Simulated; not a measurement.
# Be: what a guessed cell relaxes into, part 2 of 2

The task: take a trial cell of Be to zero force and stress.

DFT PBE, scalar-relativistic, plane waves, PAW. The steps go on from the part before.

## Step 4: Relaxation on the finer mesh

The end of the coarse run is made exact in the group found at a tolerance of 0.06 Å and reduced to its primitive cell.

File input.yaml:

```yaml
crystal:
  lattice:
    - [3.9297837466, 0.0, 0.0]
    - [0.0, 3.9297837466, 0.0]
    - [0.0, 0.0, 3.9297837466]
  atoms:
    - { symbol: Be, position: [0.5, 0.7461685938, 0.0] }
    - { symbol: Be, position: [0.0, 0.5, 0.2538314062] }
    - { symbol: Be, position: [0.7461685938, 0.0, 0.5] }
    - { symbol: Be, position: [0.5, 0.2538314062, 0.0] }
    - { symbol: Be, position: [0.0, 0.5, 0.7461685938] }
    - { symbol: Be, position: [0.2538314062, 0.0, 0.5] }
    - { symbol: Be, position: [0.5, 0.5, 0.5] }
basis:
  ecutwfc: 420
kpoints:
  mp_grid: { grid: [10, 10, 10] }
hamiltonian:
  xc: pbe
scf:
  occupations: { method: gaussian, width: 0.1 }
output:
  forces: true
  stress: true
  eigenvalues: true
  write_density: true
  write_potential: true
  elf: true
  volumetric_format: npy
relax:
  adjacent_minimum: "off"
  f_tol: 0.01
  max_steps: 80
  cell: { stress_tol: 0.05 }
```

Launch:

```sh
> dft run input.yaml --threads 1 --pin off --max-ram 2560MiB --backend cpu --events-out ev --progress --plain --runs-dir out
```

Standard output, shortened:

```text
Warning: RAYON_NUM_THREADS=1 ignored (pool sized by the plan → 1); use --threads N
[...]
Pseudopotentials: kind: paw
Pseudopotential: Be, paw, valence charge 2, recommended cutoff 420 eV (normal), Be.paw
Functional definition: PBE
[...]
Crystal: 7 atoms, lattice volume = 60.688 Å³
Basis set: ecut = 420 eV, 1213 PW (Γ), exchange–correlation on 54×54×54 points (8 copies of the dense FFT grid, shifted against one another)
Bands: 14, of which v1, the nominal top of the filled ones, is band 7 counted from 1 (6 counted from 0)
Symmetry: 24 space group operations
Space group: Pm-3 (ITA 200), of the structure as read, at distance tolerance 3.9e-5 Å
k-points: 76 of 1000
[...]
SCF iter   1: F=—  HF=-648.105299 eV  |F-HF|=—  |Δ(HF+E_count)|=         —  Δρ=3.26e-3  dr2=1.24e-2  ethr=1.77e-3  ⟨swp⟩=5.8  Hψ=6725  notcnv=0  defer=11
[...]
--- Relaxed structure (3 steps of the walk, 3 accepted, 1 SCFs on fresh bases) ---
  F+E_penalty+E_count = -648.10263521 eV   max|allowed force component| = 5.309e-4 eV/Å   (the final SCF, on the basis selected at the relaxed cell)
  cell:  # Å, volume = 60.8256 Å³
    - [3.9327425237097846, 8.666684749742561e-34, -3.209883240645393e-35]
    - [3.530871564709932e-34, 3.9327425237097846, 0.0]
    - [0.0, 0.0, 3.9327425237097846]
  atoms:
    - { symbol: Be, position: [0.5, 0.7468489277706423, -7.882674194211919e-21] }
    - { symbol: Be, position: [1.576534838842381e-20, 0.5, 0.2531510722293578] }
    - { symbol: Be, position: [0.7468489277706423, 1.5765348388423838e-20, 0.5] }
    - { symbol: Be, position: [0.5, 0.2531510722293578, -7.882674194211919e-21] }
    - { symbol: Be, position: [1.5765348388423835e-20, 0.5, 0.7468489277706423] }
    - { symbol: Be, position: [0.2531510722293578, 1.5765348388423832e-20, 0.5] }
    - { symbol: Be, position: [0.5, 0.5, 0.5] }
```

Wall time 20 s (1 thread of Arm Neoverse V1, shared host); peak memory 0.34 GiB.

Step by step:

| step | energy from step 1 (eV/cell) | largest force component (eV/Å) | pressure (GPa) | volume (Å³) |
| --- | --- | --- | --- | --- |
| 1 | 0.0000 | 0.0831 | 0.30 | 60.69 |
| 2 | -0.0007 | 0.0223 | 0.16 | 60.75 |
| 3 | -0.0008 | 0.0005 | 0.02 | 60.83 |
| 4 | -0.0008 | 0.0005 | 0.02 | 60.83 |

Step 1 is the start. Step 4 repeats the geometry before it on a plane-wave basis chosen anew for that cell, so its energy need not be comparable with the rows above.

|  | before | after | change |
| --- | --- | --- | --- |
| a (Å) | 3.930 | 3.933 | +0.1 % |
| b (Å) | 3.930 | 3.933 | +0.1 % |
| c (Å) | 3.930 | 3.933 | +0.1 % |
| volume (Å³/atom) | 8.67 | 8.69 | +0.2 % |
| shortest distance (Å) | 1.935 | 1.942 | +0.4 % |
| space group (0.01 Å) | Pm-3 | Pm-3 | same |

The run keeps the 24 symmetry operations of the start, so it could not have lowered the symmetry.

Density in a lattice plane of the grid's cell (edges 3.93 and 3.93 Å, at 0.500 of the third edge), which holds Be.

Values in e/Å³, 12 rows by 12 columns:
```
0.32 0.31 0.29 0.28 0.29 0.32 0.34 0.32 0.29 0.28 0.29 0.31
0.19 0.24 0.27 0.27 0.28 0.30 0.31 0.30 0.28 0.27 0.27 0.24
0.05 0.15 0.25 0.27 0.27 0.29 0.30 0.29 0.27 0.27 0.25 0.15
0.18 0.23 0.28 0.28 0.28 0.28 0.28 0.28 0.28 0.28 0.28 0.23
0.32 0.32 0.30 0.29 0.28 0.23 0.17 0.23 0.28 0.29 0.30 0.32
0.35 0.34 0.31 0.30 0.28 0.17 0.06 0.17 0.28 0.30 0.31 0.34
0.32 0.32 0.30 0.29 0.28 0.23 0.17 0.23 0.28 0.29 0.30 0.32
0.18 0.23 0.28 0.28 0.28 0.28 0.28 0.28 0.28 0.28 0.28 0.23
0.05 0.15 0.25 0.27 0.27 0.29 0.30 0.29 0.27 0.27 0.25 0.15
0.19 0.24 0.27 0.27 0.28 0.30 0.31 0.30 0.28 0.27 0.27 0.24
0.32 0.31 0.29 0.28 0.29 0.32 0.34 0.32 0.29 0.28 0.29 0.31
0.34 0.32 0.29 0.28 0.30 0.33 0.35 0.33 0.30 0.28 0.29 0.32
```
Columns run along the first of these edges and rows up along the second, over one cell in 12 and 12 even steps from the bottom left corner. Atoms in the plane (fractional): Be at (0.00, 0.25), Be at (0.00, 0.75), Be at (0.50, 0.50).

ELF in the same plane.

Ten even steps from '0' (0.00) to '9' (0.83):
```
999999998888888889999999
567788888888888888888776
112467888888888888876421
000246788888888888764200
000136777777777777763100
000146777766666777764100
001357776543234567775310
345677765310001356777654
777788764100000146788777
888888763100000136788888
777788764100000146788777
345677765310001356777654
001357776543234567775310
000146777766666777764100
000136777777777777763100
000246788888888888764200
112467888888888888876421
567788888888888888888776
999999998888888889999999
999999998888888889999999
```
Columns run along the first of these edges and rows up along the second, over one cell in 24 and 20 even steps from the bottom left corner. Atoms in the plane (fractional): Be at (0.00, 0.25), Be at (0.00, 0.75), Be at (0.50, 0.50).

Both are smooth fields of the valence electrons: close to the nuclei they are not physical.

Maxima of ELF outside the ion cores: 0.83 on the Be–Be line, 1.0 Å from Be.

## Step 5: The same system, input altered

File input.yaml:

```yaml
crystal:
  lattice:
    - [3.9327425237, 0.0, 0.0]
    - [0.0, 3.9327425237, 0.0]
    - [0.0, 0.0, 3.9327425237]
  atoms:
    - { symbol: Be, position: [0.5, 0.7468489278, 0.0] }
    - { symbol: Be, position: [0.0, 0.5, 0.2531510722] }
    - { symbol: Be, position: [0.7468489278, 0.0, 0.5] }
    - { symbol: Be, position: [0.5, 0.2531510722, 0.0] }
    - { symbol: Be, position: [0.0, 0.5, 0.7468489278] }
    - { symbol: Be, position: [0.2531510722, 0.0, 0.5] }
    - { symbol: Be, position: [0.5, 0.5, 0.5] }
basis:
  ecutwfc: 420
kpoints:
  mp_grid: { grid: [10, 10, 10] }
hamiltonian:
  xc: pbe
scf:
  occupations: { method: fermi_dirac, width: 0.3 }
  n_extra_bands: 0
  max_iter: 100
output:
  forces: true
  eigenvalues: true
  stress: true
```

Launch:

```sh
> dft run input.yaml --threads 1 --pin off --max-ram 2560MiB --backend cpu --events-out ev --progress --plain --runs-dir out
```

Standard output:

```text
Error: inconsistent input (scf.n_extra_bands, scf.occupations.method): n_bands = 7 leaves no empty band above the 7 bands per channel that the deck's 14 electrons occupy, and the occupations search for the Fermi level (a smearing at a finite width, or tetrahedra): a level found among occupied bands alone can fill a metal as an insulator; raise scf.n_extra_bands until at least 8 bands are solved (omitted, it auto-derives to 15) (see scf.n_extra_bands in the input reference)
```

It took 0.05 s on 1 thread of Arm Neoverse V1, shared host; peak memory 0.062 GiB.

## Step 6: Diagnosis

The run ended at the input check. The line that matters: «inconsistent input (scf.n_extra_bands, scf.occupations.method): n_bands = 7 leaves no empty band above the 7 bands per channel that the deck's 14 electrons occupy ...»

Look at the input: scf.occupations.method is fermi_dirac; scf.occupations.width is 0.3; scf.n_extra_bands is 0. There are no spare bands for the search of the Fermi level.

Fix: delete scf.n_extra_bands (the default then holds) and set scf.occupations.method to gaussian and scf.occupations.width to 0.1.

## Step 7: Outcome

This closing draws on all 2 parts. Changes of volume or cell count from the first structure of part 1.

```
                              quantity                                                                      value
symmetry at the end (tolerance 0.05 Å)                                                 space group Pm-3 (No. 200)
                     conventional cell  a = 3.933 Å, b = 3.933 Å, c = 3.933 Å, α = 90.00°, β = 90.00°, γ = 90.00°
                                volume                                                               8.69 Å³/atom
        energy over the standard state                                                              +0.18 eV/atom
                       gap on the mesh                                                               none (metal)
```

**Reading.** The symmetry goes from space group R-3 (No. 148) to space group Pm-3 (No. 200), and the volume per atom shrinks by 15.3 % from the first guess. It lies above the element's standard state, so it is metastable at best. No finished test with a distortion of lower symmetry is shown, so the end may be a saddle point.
